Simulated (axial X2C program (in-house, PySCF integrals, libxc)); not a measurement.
**NhCl⁻: properties at the nuclei**

Wanted for NhCl⁻: properties at the nuclei, at the two-component level.

Program: an in-house X2C program for linear molecules on PySCF integrals. Level of theory: two-component X2C with atomic mean-field terms, Nh dyall-acv3z, Cl dyall-av3z. These are calculated values, not measurements.

### Step 1. Set-up

task.json reads:

```json
{"zs": [113, 17], "q": -1, "bas": ["dyall-acv3z", "dyall-av3z"], "r0": 2.35, "levels": ["PBE0", "HF", "TPSSh", "PBE", "PBE50"], "nst": 3}
```

Keys: zs atomic numbers; q charge; bas basis sets; r0 starting distance in Å; levels methods (HF also brings MP2); nst determinants followed.

Run with:

```
$ python soeom_b.py task.json out
```

Nuclei are Gaussian, cores are contracted, and the Gaunt term is on.

### Step 2. Expectation values, lowest determinant

R = 3.028 Å. State: Ω = 1/2 (excess of +ω over −ω: ω = 1/2).

Output of the PBE0 run:

```text
two-component X2C + atomic mean field  PBE0
basis functions 260  fitting functions 1298  grid points 5083
iter        total energy     max residual
   1     -48898.435439828     2.55e-06
   2     -48898.435439829     2.43e-06
converged
one-electron -66260.28492576  Coulomb 17855.16847816  exact exchange -186.85481363  xc functional -577.64678969  nuclear repulsion 335.71645382  atomic mean-field constant -64.53384273
```

The highest occupied spinor is 82% Nh p, 12% Cl p, 2% Nh d.

| level | Eeff magnitude (GV/cm) | Ws magnitude Nh (kHz) | A∥/gI Nh (MHz) | qzz Nh (a.u.) | A∥/gI Cl (MHz) | qzz Cl (a.u.) |
| --- | --- | --- | --- | --- | --- | --- |
| PBE0 | 433 | 2210 | 40800 | 2.04 | 77.4 | 0.57 |
| HF | 687 | 3530 | 51800 | 3.61 | 75.9 | 0.23 |
| TPSSh | 400 | 2040 | 39200 | 1.91 | 80.7 | 0.63 |
| PBE | 355 | 1810 | 35100 | 1.33 | 79.7 | 0.69 |
| PBE50 | 511 | 2610 | 46000 | 2.63 | 76 | 0.46 |

Eeff is the effective electric field on the electron dipole moment in this Ω state and Ws the scalar–pseudoscalar constant (defined with the proton number Z and per Ω); A∥ is the parallel hyperfine constant, which follows by multiplying with the nuclear g factor gI = μI/(I μN); qzz is the electric field gradient, eQq0 = 234.96 MHz × Q/barn × qzz. The operators were transformed with the bare-nucleus X2C matrices.

### Step 3. Expectation values, a higher determinant

R = 3.028 Å. State: Ω = 3/2 (excess of +ω over −ω: ω = 3/2), 1.83 eV above the lowest in the PBE0 search for states (made at or near this distance, with looser thresholds).

Output of the PBE0 run:

```text
two-component X2C + atomic mean field  PBE0
basis functions 260  fitting functions 1298  grid points 5083
iter        total energy     max residual
   1     -48898.368032251     1.15e-05
   2     -48898.368032258     8.79e-06
   3     -48898.368032262     3.43e-06
   4     -48898.368032263     2.00e-06
converged
one-electron -66246.67624349  Coulomb 17841.47691966  exact exchange -186.81487645  xc functional -577.53644307  nuclear repulsion 335.71645382  atomic mean-field constant -64.53384273
```

The highest occupied spinor is 94% Nh p, 3% Nh d, 2% Cl p.

| level | Eeff magnitude (GV/cm) | Ws magnitude Nh (kHz) | A∥/gI Nh (MHz) | qzz Nh (a.u.) | A∥/gI Cl (MHz) | qzz Cl (a.u.) |
| --- | --- | --- | --- | --- | --- | --- |
| PBE0 | 14.7 | 25.7 | -932 | -7.95 | 4.69 | 1.39 |
| HF | 19.7 | 34.6 | -1600 | -8.33 | 2.48 | 0.99 |
| TPSSh | 9.6 | 16.7 | -610 | -8.93 | 3.93 | 1.50 |
| PBE | 9.6 | 16.8 | -650 | -7.80 | 5.42 | 1.47 |
| PBE50 | 19.1 | 33.6 | -1280 | -7.41 | 4.15 | 1.24 |

### Step 4. Summary of results

| quantity | value |
| --- | --- |
| lowest determinant | Ω = 1/2 (excess of +ω over −ω: ω = 1/2) |
| Eeff magnitude (GV/cm), PBE0 | 433 |
| Ws magnitude Nh (kHz), PBE0 | 2210 |
| A∥/gI Nh (MHz), PBE0 | 40800 |
| qzz Nh (a.u.), PBE0 | 2.04 |
| higher determinant | Ω = 3/2 (excess of +ω over −ω: ω = 3/2) |
| Eeff magnitude (GV/cm), PBE0, higher determinant | 14.7 |
| Ws magnitude Nh (kHz), PBE0, higher determinant | 25.7 |
| A∥/gI Nh (MHz), PBE0, higher determinant | -932 |
| qzz Nh (a.u.), PBE0, higher determinant | -7.95 |

In the first state, the effective field runs from 355 to 687 GV/cm over the mean-field levels. The expectation values come from single determinants, which for open shells can mix terms of unlike spin or miss the lowest Ω, so a determinant need not be a state. Eeff is the effective electric field on the electron dipole moment in this Ω state and Ws the scalar–pseudoscalar constant (defined with the proton number Z and per Ω); A∥ is the parallel hyperfine constant, which follows by multiplying with the nuclear g factor gI = μI/(I μN); qzz is the electric field gradient, eQq0 = 234.96 MHz × Q/barn × qzz. The operators were transformed with the bare-nucleus X2C matrices.

Timing: of two timed runs behind this (inputs of 2 atoms), the shorter took 7.6 s of wall time and the longer 9.2 s, on one thread of Arm Neoverse V1. The hosts were shared with other jobs.
